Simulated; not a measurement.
# LiGeH3: what a guessed cell relaxes into, part 2 of 4

Aim: relax a trial structure of LiGeH3 and see where it ends.

DFT PBE, scalar-relativistic, plane waves, PAW.

### 3 Relaxation on the finer mesh

Changes to input.yaml since step 2:

```diff
@@ -19,3 +19,3 @@
 kpoints:
-  mp_grid: { grid: [3, 3, 4] }
+  mp_grid: { grid: [9, 9, 8] }
 hamiltonian:
@@ -24,3 +24,2 @@
   occupations: { method: gaussian, width: 0.1 }
-  lower_state_search: "off"
 output:
@@ -29 +28,10 @@
   eigenvalues: true
+  write_density: true
+  write_potential: true
+  elf: true
+  volumetric_format: npy
+relax:
+  adjacent_minimum: "off"
+  f_tol: 0.01
+  max_steps: 80
+  cell: { stress_tol: 0.05 }
```

Started as:

```bash
$ dft run input.yaml --threads 1 --pin off --max-ram 2048MiB --backend cpu --events-out ev --progress --plain --runs-dir out
```

The log of the run:

```text
Warning: RAYON_NUM_THREADS=1 ignored (pool sized by the plan → 1); use --threads N
Engine: dft, aarch64-unknown-linux-gnu
Pseudopotentials: kind: paw
Pseudopotential: Li, paw, valence charge 3, recommended cutoff 420 eV (normal), Li.paw
Pseudopotential: Ge, paw, valence charge 14, recommended cutoff 420 eV (normal), Ge.paw
Pseudopotential: H, paw, valence charge 1, recommended cutoff 420 eV (normal), H.paw
Functional definition: PBE
  parameter kappa = 0.804
  parameter beta = 0.06672455060314922
  exchange = pbe_x(kappa = kappa, mu = beta*pi^2/3)
  correlation = pbe_c(beta = beta)
Crystal: 10 atoms, lattice volume = 148.161 Å³
Basis set: ecut = 420 eV, 2861 PW (Γ), exchange–correlation on 80×80×72 points (8 copies of the dense FFT grid, shifted against one another)
Bands: 30, of which v1, the nominal top of the filled ones, is band 20 counted from 1 (19 counted from 0)
Symmetry: 24 space group operations
Space group: P63/mmc (ITA 194), of the structure as read, at distance tolerance 5.3e-5 Å
k-points: 60 of 648
Non-local potential: Li, projectors of the file, l = 0: 3, l = 1: 2, l = 2: 1
Non-local potential: Ge, projectors of the file, l = 0: 2, l = 1: 2, l = 2: 3, l = 3: 1
Non-local potential: H, projectors of the file, l = 0: 2, l = 1: 1
PAW form: soft (Blöchl's): semilocal exchange-correlation on the pseudo side does not see the compensation charge
PAW one-centre angular grid: Li, 110 points (default); XC on 64 Gauss nodes
PAW one-centre angular grid: Ge, 590 points (default); XC on 64 Gauss nodes
PAW one-centre angular grid: H, 110 points (default); XC on 64 Gauss nodes
Initial density: superposition of atomic densities (neutral atoms: chi_scale 0, normalization atom), corrected by the library's trained network
Initial wavefunctions: pseudopotential atomic-orbital guess
Functional: x = pbe(κ = 0.804, μ = 0.2195149727645171), c = pbe(β = 0.06672455060314922)
SCF iter   1: F=—  HF=-9088.796108 eV  |F-HF|=—  |Δ(HF+E_count)|=         —  Δρ=4.55e-3  dr2=3.95e-2  ethr=1.77e-3  ⟨swp⟩=6.3  Hψ=8041  notcnv=0  defer=2
preconditioner: auto → Kerker (q_TF=auto, 2.193 Å⁻¹)  [metal: Δε(μ)=0.090 eV  Ē_g=8.281 eV  σ=0.100 eV  W_gap=0.42  n_scr=26 (ndim 8)  ℏωp=12.2 eV  f_vac=0.001  D(μ)=0.62/eV (n_scr^D=0)]
SCF iter   2: F=—  HF=-9088.793822 eV  |F-HF|=—  |Δ(HF+E_count)|=   2.29e-3  Δρ=3.07e-3  dr2=1.45e-2  ethr=9.87e-5  ⟨swp⟩=2.0  Hψ=3352  notcnv=0  defer=3
SCF iter   3: F=—  HF=-9088.797684 eV  |F-HF|=—  |Δ(HF+E_count)|=   3.86e-3  Δρ=1.13e-3  dr2=2.45e-3  ethr=3.63e-5  ⟨swp⟩=2.0  Hψ=2671  notcnv=0  defer=3
SCF iter   4: F=—  HF=-9088.797450 eV  |F-HF|=—  |Δ(HF+E_count)|=   2.33e-4  Δρ=4.48e-4  dr2=7.55e-4  ethr=6.12e-6  ⟨swp⟩=2.0  Hψ=2680  notcnv=0  defer=3
SCF iter   5: F=—  HF=-9088.797665 eV  |F-HF|=—  |Δ(HF+E_count)|=   2.15e-4  Δρ=1.87e-4  dr2=7.78e-5  ethr=1.89e-6  ⟨swp⟩=3.0  Hψ=2702  notcnv=0  defer=3
SCF iter   6: F=—  HF=-9088.797602 eV  |F-HF|=—  |Δ(HF+E_count)|=   6.35e-5  Δρ=3.12e-5  dr2=2.55e-6  ethr=1.94e-7  ⟨swp⟩=2.0  Hψ=2682  notcnv=0  defer=3
SCF iter   7: F=—  HF=-9088.797601 eV  |F-HF|=—  |Δ(HF+E_count)|=   4.73e-7  Δρ=9.62e-6  dr2=2.40e-7  ethr=6.39e-9  ⟨swp⟩=2.0  Hψ=2680  notcnv=0  defer=3
SCF iter   8: F=-9088.797602 eV  HF=-9088.797602 eV  |F-HF|=5.66e-9  |Δ(HF+E_count)|=   1.10e-7  Δρ=2.39e-6  dr2=1.06e-8  ethr=2.50e-10  ⟨swp⟩=11.6  Hψ=10453  notcnv=0
SCF 1 converged in 8 iterations: F = -9088.797602 eV  dr2 = 1.06e-8
relax step   1: F+E_penalty+E_count = -9088.79760157 eV  Δ(F+E_penalty+E_count) = +0.000e0 eV  max|allowed force component| = 1.856e-1 eV/Å  Δτ_max = 0.0000 Å  P = -0.539 GPa  Ω = 148.161 Å³  (8 SCF iters, dr2 threshold 1.00e-7 eV, accepted)
Crystal: 10 atoms, lattice volume = 139.739 Å³
Basis set: ecut = 420 eV, 2765 PW (Γ), exchange–correlation on 80×80×72 points (8 copies of the dense FFT grid, shifted against one another)
Initial density: handed on by an earlier stage of this run
Initial wavefunctions: those handed on with the density
iter 1 solved again at ethr=8.54e-5 eV; its pass at ethr=3.10e-3 eV (dr2=3.42e-2 eV) is discarded
SCF iter   1: F=—  HF=-9089.296968 eV  |F-HF|=—  |Δ(HF+E_count)|=         —  Δρ=4.65e-3  dr2=3.44e-2  ethr=8.54e-5  ⟨swp⟩=1.1  Hψ=9423  notcnv=0
preconditioner: auto → Kerker (q_TF=auto, 2.215 Å⁻¹)  [metal: Δε(μ)=0.017 eV  Ē_g=8.539 eV  σ=0.100 eV  W_gap=0.10  n_scr=20 (ndim 8)  ℏωp=12.6 eV  f_vac=0.000  D(μ)=1.53/eV (n_scr^D=8)]
SCF iter   2: F=—  HF=-9089.293811 eV  |F-HF|=—  |Δ(HF+E_count)|=   3.16e-3  Δρ=2.87e-3  dr2=1.51e-2  ethr=8.54e-5  ⟨swp⟩=1.0  Hψ=1800  notcnv=0
SCF iter   3: F=—  HF=-9089.291100 eV  |F-HF|=—  |Δ(HF+E_count)|=   2.71e-3  Δρ=4.49e-4  dr2=4.66e-4  ethr=3.77e-5  ⟨swp⟩=1.9  Hψ=1971  notcnv=0
SCF iter   4: F=—  HF=-9089.291224 eV  |F-HF|=—  |Δ(HF+E_count)|=   1.25e-4  Δρ=1.24e-4  dr2=3.63e-5  ethr=1.17e-6  ⟨swp⟩=2.0  Hψ=2006  notcnv=0
SCF iter   5: F=—  HF=-9089.291250 eV  |F-HF|=—  |Δ(HF+E_count)|=   2.56e-5  Δρ=3.18e-5  dr2=1.60e-6  ethr=9.08e-8  ⟨swp⟩=2.0  Hψ=3000  notcnv=0
SCF iter   6: F=-9089.291253 eV  HF=-9089.291253 eV  |F-HF|=1.18e-7  |Δ(HF+E_count)|=   2.70e-6  Δρ=1.28e-5  dr2=2.35e-7  ethr=2.50e-9  ⟨swp⟩=9.8  Hψ=13853  notcnv=0
SCF 2 converged in 6 iterations: F = -9089.291253 eV  dr2 = 2.35e-7
relax step   2: F+E_penalty+E_count = -9089.29125272 eV  Δ(F+E_penalty+E_count) = -4.937e-1 eV  max|allowed force component| = 1.821e-1 eV/Å  Δτ_max = 0.0427 Å  P = -0.268 GPa  Ω = 139.739 Å³  energy of the carried Pulay correction = +4.174e-3 eV  (6 SCF iters, dr2 threshold 1.00e-6 eV, accepted)
Crystal: 10 atoms, lattice volume = 135.622 Å³
Basis set: ecut = 420 eV, 2593 PW (Γ), exchange–correlation on 80×80×72 points (8 copies of the dense FFT grid, shifted against one another)
iter 1 solved again at ethr=1.54e-4 eV; its pass at ethr=3.10e-3 eV (dr2=6.16e-2 eV) is discarded
SCF iter   1: F=—  HF=-9089.870695 eV  |F-HF|=—  |Δ(HF+E_count)|=         —  Δρ=5.48e-3  dr2=6.18e-2  ethr=1.54e-4  ⟨swp⟩=1.2  Hψ=9509  notcnv=0
preconditioner: auto → Kerker (q_TF=auto, 2.226 Å⁻¹)  [metal: Δε(μ)=0.017 eV  Ē_g=8.718 eV  σ=0.100 eV  W_gap=0.10  n_scr=20 (ndim 8)  ℏωp=12.8 eV  f_vac=0.000  D(μ)=2.37/eV (n_scr^D=8)]
SCF iter   2: F=—  HF=-9089.862513 eV  |F-HF|=—  |Δ(HF+E_count)|=   8.18e-3  Δρ=3.40e-3  dr2=2.87e-2  ethr=1.54e-4  ⟨swp⟩=1.0  Hψ=1800  notcnv=0
SCF iter   3: F=—  HF=-9089.855351 eV  |F-HF|=—  |Δ(HF+E_count)|=   7.16e-3  Δρ=6.56e-4  dr2=9.41e-4  ethr=7.18e-5  ⟨swp⟩=2.0  Hψ=2084  notcnv=0
SCF iter   4: F=—  HF=-9089.855665 eV  |F-HF|=—  |Δ(HF+E_count)|=   3.14e-4  Δρ=2.36e-4  dr2=1.09e-4  ethr=2.35e-6  ⟨swp⟩=2.0  Hψ=2980  notcnv=0
SCF iter   5: F=—  HF=-9089.855690 eV  |F-HF|=—  |Δ(HF+E_count)|=   2.50e-5  Δρ=1.10e-4  dr2=1.62e-5  ethr=2.72e-7  ⟨swp⟩=2.0  Hψ=2889  notcnv=0
SCF iter   6: F=—  HF=-9089.855699 eV  |F-HF|=—  |Δ(HF+E_count)|=   9.56e-6  Δρ=4.61e-5  dr2=3.62e-6  ethr=4.04e-8  ⟨swp⟩=2.0  Hψ=2889  notcnv=0
SCF iter   7: F=-9089.855704 eV  HF=-9089.855704 eV  |F-HF|=5.00e-7  |Δ(HF+E_count)|=   4.54e-6  Δρ=1.42e-5  dr2=4.39e-7  ethr=2.50e-9  ⟨swp⟩=10.4  Hψ=14495  notcnv=0
SCF 3 converged in 7 iterations: F = -9089.855704 eV  dr2 = 4.39e-7
relax step   3: F+E_penalty+E_count = -9089.85570439 eV  Δ(F+E_penalty+E_count) = -5.645e-1 eV  max|allowed force component| = 2.662e-1 eV/Å  Δτ_max = 0.0550 Å  P = -1.152 GPa  Ω = 135.622 Å³  energy of the carried Pulay correction = +6.305e-3 eV  (7 SCF iters, dr2 threshold 1.00e-6 eV, accepted)
[... from here on, the SCF cycles and remarks between the steps are left out ...]
relax step   4: F+E_penalty+E_count = -9090.55681748 eV  Δ(F+E_penalty+E_count) = -7.011e-1 eV  max|allowed force component| = 5.427e-2 eV/Å  Δτ_max = 0.0709 Å  P = -0.366 GPa  Ω = 127.355 Å³  energy of the carried Pulay correction = +1.078e-2 eV  (7 SCF iters, dr2 threshold 1.00e-6 eV, accepted)
relax step   5: F+E_penalty+E_count = -9091.16715447 eV  Δ(F+E_penalty+E_count) = -6.103e-1 eV  max|allowed force component| = 2.878e-2 eV/Å  Δτ_max = 0.0045 Å  P = -1.944 GPa  Ω = 120.557 Å³  energy of the carried Pulay correction = +1.466e-2 eV  (6 SCF iters, dr2 threshold 1.00e-6 eV, accepted)
relax step   6: F+E_penalty+E_count = -9091.61610759 eV  Δ(F+E_penalty+E_count) = -4.490e-1 eV  max|allowed force component| = 1.567e-1 eV/Å  Δτ_max = 0.0134 Å  P = -1.397 GPa  Ω = 108.814 Å³  energy of the carried Pulay correction = +2.186e-2 eV  (7 SCF iters, dr2 threshold 1.00e-6 eV, accepted)
relax step   7: F+E_penalty+E_count = -9091.85376703 eV  Δ(F+E_penalty+E_count) = -2.377e-1 eV  max|allowed force component| = 1.536e-1 eV/Å  Δτ_max = 0.0761 Å  P = +0.374 GPa  Ω = 96.435 Å³  energy of the carried Pulay correction = +3.019e-2 eV  (8 SCF iters, dr2 threshold 1.00e-6 eV, accepted)
relax step   8: F+E_penalty+E_count = -9091.87261410 eV  Δ(F+E_penalty+E_count) = -1.885e-2 eV  max|allowed force component| = 2.863e-2 eV/Å  Δτ_max = 0.0397 Å  P = -0.160 GPa  Ω = 95.281 Å³  energy of the carried Pulay correction = +3.101e-2 eV  (6 SCF iters, dr2 threshold 1.00e-6 eV, accepted)
relax step   9: F+E_penalty+E_count = -9091.87385029 eV  Δ(F+E_penalty+E_count) = -1.236e-3 eV  max|allowed force component| = 7.702e-5 eV/Å  Δτ_max = 0.0124 Å  P = +0.131 GPa  Ω = 94.557 Å³  energy of the carried Pulay correction = +3.153e-2 eV  (4 SCF iters, dr2 threshold 2.65e-7 eV, accepted)
relax step  10: F+E_penalty+E_count = -9091.87421200 eV  Δ(F+E_penalty+E_count) = -3.617e-4 eV  max|allowed force component| = 2.499e-3 eV/Å  Δτ_max = 0.0003 Å  P = +0.030 GPa  Ω = 94.514 Å³  energy of the carried Pulay correction = +3.156e-2 eV  (4 SCF iters, dr2 threshold 6.75e-7 eV, accepted)
relax step  11: F+E_penalty+E_count = -9091.91004954 eV  Δ(F+E_penalty+E_count) = -3.584e-2 eV  max|allowed force component| = 2.862e-3 eV/Å  Δτ_max = 0.0000 Å  P = +0.511 GPa  Ω = 94.514 Å³  stress off target by 1.55e0 GPa  SCF on the basis re-selected at this cell (its energy is not comparable with the rows above)  (8 SCF iters)
relax step  12: F+E_penalty+E_count = -9091.91277615 eV  Δ(F+E_penalty+E_count) = -2.727e-3 eV  max|allowed force component| = 7.092e-4 eV/Å  Δτ_max = 0.0023 Å  P = +0.086 GPa  Ω = 95.009 Å³  energy of the carried Pulay correction = -4.524e-4 eV  (4 SCF iters, dr2 threshold 1.00e-6 eV, accepted)
relax step  13: F+E_penalty+E_count = -9091.91274998 eV  Δ(F+E_penalty+E_count) = +2.617e-5 eV  max|allowed force component| = 5.090e-4 eV/Å  Δτ_max = 0.0009 Å  P = +0.004 GPa  Ω = 95.136 Å³  energy of the carried Pulay correction = -5.665e-4 eV  (4 SCF iters, dr2 threshold 1.46e-7 eV, accepted)
iter 1 solved again at ethr=1.76e-7 eV; its pass at ethr=3.10e-3 eV (dr2=7.05e-5 eV) is discarded
SCF iter   1: F=—  HF=-9091.911793 eV  |F-HF|=—  |Δ(HF+E_count)|=         —  Δρ=3.48e-4  dr2=2.67e-6  ethr=1.76e-7  ⟨swp⟩=2.4  Hψ=11464  notcnv=0
preconditioner: auto → Kerker (q_TF=auto, 2.361 Å⁻¹)  [metal: Δε(μ)=0.016 eV  Ē_g=10.164 eV  σ=0.100 eV  W_gap=0.09  n_scr=22 (ndim 8)  ℏωp=15.2 eV  f_vac=0.000  D(μ)=1.23/eV (n_scr^D=2)]
SCF iter   2: F=—  HF=-9091.912966 eV  |F-HF|=—  |Δ(HF+E_count)|=   1.17e-3  Δρ=1.76e-4  dr2=6.57e-7  ethr=6.67e-9  ⟨swp⟩=2.0  Hψ=2276  notcnv=0
SCF iter   3: F=—  HF=-9091.913362 eV  |F-HF|=—  |Δ(HF+E_count)|=   3.96e-4  Δρ=7.75e-6  dr2=1.50e-8  ethr=1.64e-9  ⟨swp⟩=2.0  Hψ=2969  notcnv=0
SCF iter   4: F=—  HF=-9091.913362 eV  |F-HF|=—  |Δ(HF+E_count)|=   6.70e-7  Δρ=1.60e-6  dr2=3.64e-9  ethr=3.74e-11  ⟨swp⟩=2.0  Hψ=2870  notcnv=0
SCF iter   5: F=—  HF=-9091.913362 eV  |F-HF|=—  |Δ(HF+E_count)|=   1.52e-9  Δρ=8.63e-7  dr2=1.38e-9  ethr=9.11e-12  ⟨swp⟩=2.0  Hψ=2400  notcnv=0
SCF iter   6: F=-9091.913362 eV  HF=-9091.913362 eV  |F-HF|=2.55e-11  |Δ(HF+E_count)|=  9.11e-10  Δρ=1.45e-7  dr2=1.64e-11  ethr=1.00e-12  ⟨swp⟩=4.0  Hψ=7617  notcnv=0
SCF 14 converged in 6 iterations: F = -9091.913362 eV  dr2 = 1.64e-11
relax step  14: F+E_penalty+E_count = -9091.91336230 eV  Δ(F+E_penalty+E_count) = -6.123e-4 eV  max|allowed force component| = 6.517e-4 eV/Å  Δτ_max = 0.0000 Å  P = +0.007 GPa  Ω = 95.136 Å³  stress off target by 1.62e-2 GPa  SCF on the basis re-selected at this cell (its energy is not comparable with the rows above)  (6 SCF iters)
basis re-selected at this cell: Δ(F+E_penalty+E_count) = -6.123e-4 eV, ΔP = +0.003 GPa vs the last step (what re-selecting the basis moved, of the pressure what is left beyond the Pulay correction that the steps carried, after the strain that the cell walked since its last selection, with what the two solves' SCF thresholds leave and, on support functions, any second-order correction that the steps lacked; it is no measure of the basis error at this ecutwfc). This SCF's stress stands 1.62e-2 GPa from its target on what of the cell is left free (relax.cell.stress_tol is 5.00e-2 GPa) and its largest allowed force component is 6.52e-4 eV/Å (relax.f_tol is 1.00e-2 eV/Å): within both
SCF converged after 6 iterations
Free energy (F): -9091.913362 eV
Harris-Foulkes:  -9091.913362 eV  (|F-HF|=2.55e-11)
Internal energy: -9091.907216 eV  (E = F + TS)
E sigma→0 (E₀):  -9091.910289 eV
Entropy (-TS):   -0.006146 eV (-0.615 meV/atom)
Fermi energy:    5.580049 eV
--- Per-component energies (eV) ---
  E_band       = -555.813175
  E_kinetic    = 343.912092
  E_local      = -5643.164419  (includes V_loc(G=0)·N_el)
  E_nonlocal   = 775.212183
  E_hartree    = 2420.739068
  E_xc         = -225.805098
  E_vxc        = -225.724696  (∫ρ·V_xc dr)
  E_paw        = -4080.704053  (= ΣΔE_a)
  E_vpaw       = -647.521195  (= ΣTr[D̂ρ^β])
  E_aug_tail   = -0.005198  (compensation charges beyond the density's cutoff)
  E_ewald      = -2682.091792
  E_smearing   = -0.006146  (= −TS)
  E_closure    = -0.000000  (closes the sum)
  Σ components = -9091.913362   (vs F -9091.913362, Δ=0.00e0)
--- Forces (eV/Å), atoms counted from 1 ---
  atom   1  Li     0.00000000     0.00000000     0.00000000
  atom   2  Li     0.00000000    -0.00000000     0.00000000
  atom   3  Ge    -0.00000000     0.00000000     0.00000000
  atom   4  Ge    -0.00000000    -0.00000000    -0.00000000
  atom   5  H     -0.00000000     0.00065172     0.00000000
  atom   6  H     -0.00056440    -0.00032586     0.00000000
  atom   7  H      0.00056440    -0.00032586     0.00000000
  atom   8  H      0.00000000    -0.00065172     0.00000000
  atom   9  H      0.00056440     0.00032586     0.00000000
  atom  10  H     -0.00056440     0.00032586     0.00000000
  max |Σ_I F_I| component: 6.51e-19 eV/Å
--- Stress (GPa, compression-positive) ---
        0.001865      -0.000000       0.000000
        0.000000       0.001865       0.000000
        0.000000       0.000000       0.016200
  P = ⅓ Tr σ = 0.0066 GPa (0.066 kbar)
--- Band table (eV; the first three rows and the last of 60) ---
  k-point 0: bands = ["-41.5309", "-41.5300", "-19.4892", "-19.4579", "-19.4579", "-19.4216", "-19.4216", "-19.4191", "-19.4191", "-19.4166", "-19.4166", "-19.3970", "-6.8349", "-3.3509", "-2.4564", "1.7170", "1.7170", "4.1694", "4.1694", "6.4006", "7.1801", "7.1801", "8.7374", "8.7374", "8.9218", "9.2332", "9.5813", "9.6645", "9.6645", "10.3087"]
  k-point 1: bands = ["-41.5308", "-41.5300", "-19.4856", "-19.4564", "-19.4564", "-19.4215", "-19.4215", "-19.4204", "-19.4204", "-19.4170", "-19.4170", "-19.4005", "-6.7749", "-3.9230", "-1.7615", "1.7756", "1.7756", "3.9887", "3.9887", "6.1033", "7.2954", "7.2954", "7.7460", "8.9656", "8.9656", "9.1655", "9.5087", "9.5087", "10.7418", "10.8056"]
  k-point 2: bands = ["-41.5307", "-41.5301", "-19.4756", "-19.4521", "-19.4521", "-19.4244", "-19.4244", "-19.4210", "-19.4210", "-19.4177", "-19.4177", "-19.4104", "-6.5948", "-4.6746", "-0.6424", "1.9498", "1.9498", "3.5662", "3.5662", "4.9542", "7.3569", "7.5534", "7.5534", "8.6057", "9.1343", "9.1343", "9.6163", "9.6163", "11.5885", "12.2130"]
  k-point 59: bands = ["-41.5300", "-41.5300", "-19.4417", "-19.4417", "-19.4395", "-19.4395", "-19.4390", "-19.4390", "-19.4180", "-19.4180", "-19.4178", "-19.4178", "-4.9691", "-4.9691", "-0.5833", "-0.5833", "1.1535", "1.1535", "3.0698", "3.0698", "7.4929", "7.4929", "7.8560", "7.8560", "11.4878", "11.4878", "12.0241", "12.0241", "12.0600", "12.0600"]
--- Relaxed structure (12 steps of the walk, 12 accepted, 2 SCFs on fresh bases) ---
  F+E_penalty+E_count = -9091.91336230 eV   max|allowed force component| = 6.517e-4 eV/Å   (the final SCF, on the basis selected at the relaxed cell)
  cell:  # Å, volume = 95.1356 Å³
    - [4.241958620241117, -2.453721670216812e-35, 0.0]
    - [-2.1209793101205583, 3.6736439269311942, 0.0]
    - [0.0, 0.0, 6.10491667657665]
  atoms:
    - { symbol: Li, position: [0.33333333333333337, 0.6666666666666667, 0.75] }
    - { symbol: Li, position: [0.6666666666666667, 0.33333333333333337, 0.25] }
    - { symbol: Ge, position: [-4.883225440141853e-19, -3.574769126996729e-19, 3.5072181838345156e-35] }
    - { symbol: Ge, position: [-4.883225440141853e-19, -3.574769126996729e-19, 0.5] }
    - { symbol: H, position: [0.8367560483235003, 0.6735120966470005, 0.75] }
    - { symbol: H, position: [0.3264879033529994, 0.1632439516764997, 0.75] }
    - { symbol: H, position: [0.8367560483235003, 0.1632439516764997, 0.75] }
    - { symbol: H, position: [0.16324395167649974, 0.3264879033529995, 0.25] }
    - { symbol: H, position: [0.6735120966470007, 0.8367560483235006, 0.25] }
    - { symbol: H, position: [0.16324395167649985, 0.8367560483235006, 0.25] }
```

It took 3.9 min on 1 thread of Arm Neoverse V1, shared host; peak memory 0.53 GiB.

Step by step:

| step | energy from step 1 (eV/cell) | largest force component (eV/Å) | pressure (GPa) | volume (Å³) |
| --- | --- | --- | --- | --- |
| 1 | 0.0000 | 0.1856 | -0.54 | 148.16 |
| 2 | -0.4937 | 0.1821 | -0.27 | 139.74 |
| 3 | -1.0581 | 0.2662 | -1.15 | 135.62 |
| 4 | -1.7592 | 0.0543 | -0.37 | 127.35 |
| 5 | -2.3696 | 0.0288 | -1.94 | 120.56 |
| 6 | -2.8185 | 0.1567 | -1.40 | 108.81 |
| 7 | -3.0562 | 0.1536 | 0.37 | 96.44 |
| 8 | -3.0750 | 0.0286 | -0.16 | 95.28 |
| 9 | -3.0762 | 0.0001 | 0.13 | 94.56 |
| 10 | -3.0766 | 0.0025 | 0.03 | 94.51 |
| 11 | -3.1124 | 0.0029 | 0.51 | 94.51 |
| 12 | -3.1152 | 0.0007 | 0.09 | 95.01 |
| 13 | -3.1151 | 0.0005 | 0.00 | 95.14 |
| 14 | -3.1158 | 0.0007 | 0.01 | 95.14 |

Step 1 is the start. Steps 11, 14 each repeat the geometry before them on a plane-wave basis chosen anew, so the energy can jump there without any move.

|  | before | after | change |
| --- | --- | --- | --- |
| a (Å) | 5.884 | 4.242 | -27.9 % |
| b (Å) | 5.884 | 4.242 | -27.9 % |
| c (Å) | 4.942 | 6.105 | +23.5 % |
| volume (Å³/atom) | 14.82 | 9.51 | -35.8 % |
| shortest distance (Å) | 2.100 | 1.941 | -7.6 % |
| space group (0.01 Å) | P6_3/mmc | P6_3/mmc | same |

Forces and stress were held to the start's 24 operations: a distortion of lower symmetry was not tested.

Density in a lattice plane of the grid's cell (edges 4.24 and 4.24 Å, at 0.250 of the third edge), which holds Li and H.

Values in e/Å³, 12 rows by 12 columns:
```
0.23 0.42 0.81 0.67 0.26 0.11 0.11 0.27 0.69 0.79 0.42 0.23
0.31 0.81 1.38 0.60 0.18 0.09 0.16 0.58 1.39 0.82 0.33 0.21
0.34 0.67 0.60 0.24 0.10 0.09 0.21 0.56 0.69 0.37 0.20 0.19
0.23 0.26 0.18 0.10 0.07 0.09 0.17 0.26 0.23 0.15 0.12 0.15
0.11 0.11 0.09 0.09 0.09 0.09 0.11 0.11 0.10 0.09 0.08 0.10
0.07 0.11 0.16 0.21 0.17 0.11 0.07 0.07 0.12 0.25 0.12 0.07
0.11 0.27 0.58 0.56 0.26 0.11 0.07 0.38 3.22 3.00 0.35 0.07
0.22 0.69 1.39 0.69 0.23 0.10 0.12 3.22 7.88 3.21 0.17 0.10
0.34 0.79 0.82 0.37 0.15 0.09 0.25 3.00 3.21 0.54 0.09 0.15
0.32 0.42 0.33 0.20 0.12 0.08 0.12 0.35 0.17 0.09 0.12 0.19
0.23 0.23 0.21 0.19 0.15 0.10 0.07 0.07 0.10 0.15 0.19 0.21
0.17 0.23 0.31 0.34 0.23 0.11 0.07 0.11 0.22 0.34 0.32 0.23
```
Columns run along the first of these edges and rows up along the second, over one cell in 12 and 12 even steps from the bottom left corner. Atoms in the plane (fractional): Li at (0.67, 0.33), H at (0.16, 0.33), H at (0.67, 0.84), H at (0.16, 0.84).

ELF in the same plane.

Ten even steps from ' ' (0.01) to '@' (1.00):
```
..::==##%%@@@@@@%%**--....--##@@@@@@@@%%**==::..
::++%%@@@@@@@@@@%%++::..::**@@@@@@@@@@@@##==....
==%%@@@@@@@@@@@@**--....++%%@@@@@@@@@@%%**--::::
##@@@@@@@@@@@@##==....--##@@@@@@@@@@@@##==::::==
%%@@@@@@@@@@##==..  ..==%%@@@@@@@@@@%%++--::--++
%%@@@@@@%%**--..    ..==##@@@@@@@@%%**--::::--**
##%%##**==::..      ..::++##%%%%##++--::..::--**
++==--::..........  ....::==++==--..      ..::==
..........::----::..............              ..
  ..::==**##%%##**==::....                      
..==**%%@@@@@@@@%%**--..      ::++##**==..      
++##@@@@@@@@@@@@%%**--..    --##@@@@@@**::    ..
##@@@@@@@@@@@@@@%%**::    ::%%@@@@@@%%++..  ..==
%%@@@@@@@@@@@@%%**==..    ++@@@@@@@@**::    ::**
%%@@@@@@@@@@%%**==::      **%%@@%%++::    ..--**
##%%%%%%%%**++--::..      --++==--..    ..::--++
==++++++==--::::....                  ....::::--
::::::::::::::----::..          ..::----::::::::
........::--++++**++--..    ..::==++**++==::....
  ....--++##%%%%%%**--..  ..==**%%%%%%##++--....
```
Columns run along the first of these edges and rows up along the second, over one cell in 24 and 20 even steps from the bottom left corner. Atoms in the plane (fractional): Li at (0.67, 0.33), H at (0.16, 0.33), H at (0.67, 0.84), H at (0.16, 0.84).

Both are smooth fields of the valence electrons: close to the nuclei they are not physical.

Outside the cores ELF peaks at 1.00 at H.

[end of part 2 of 4]
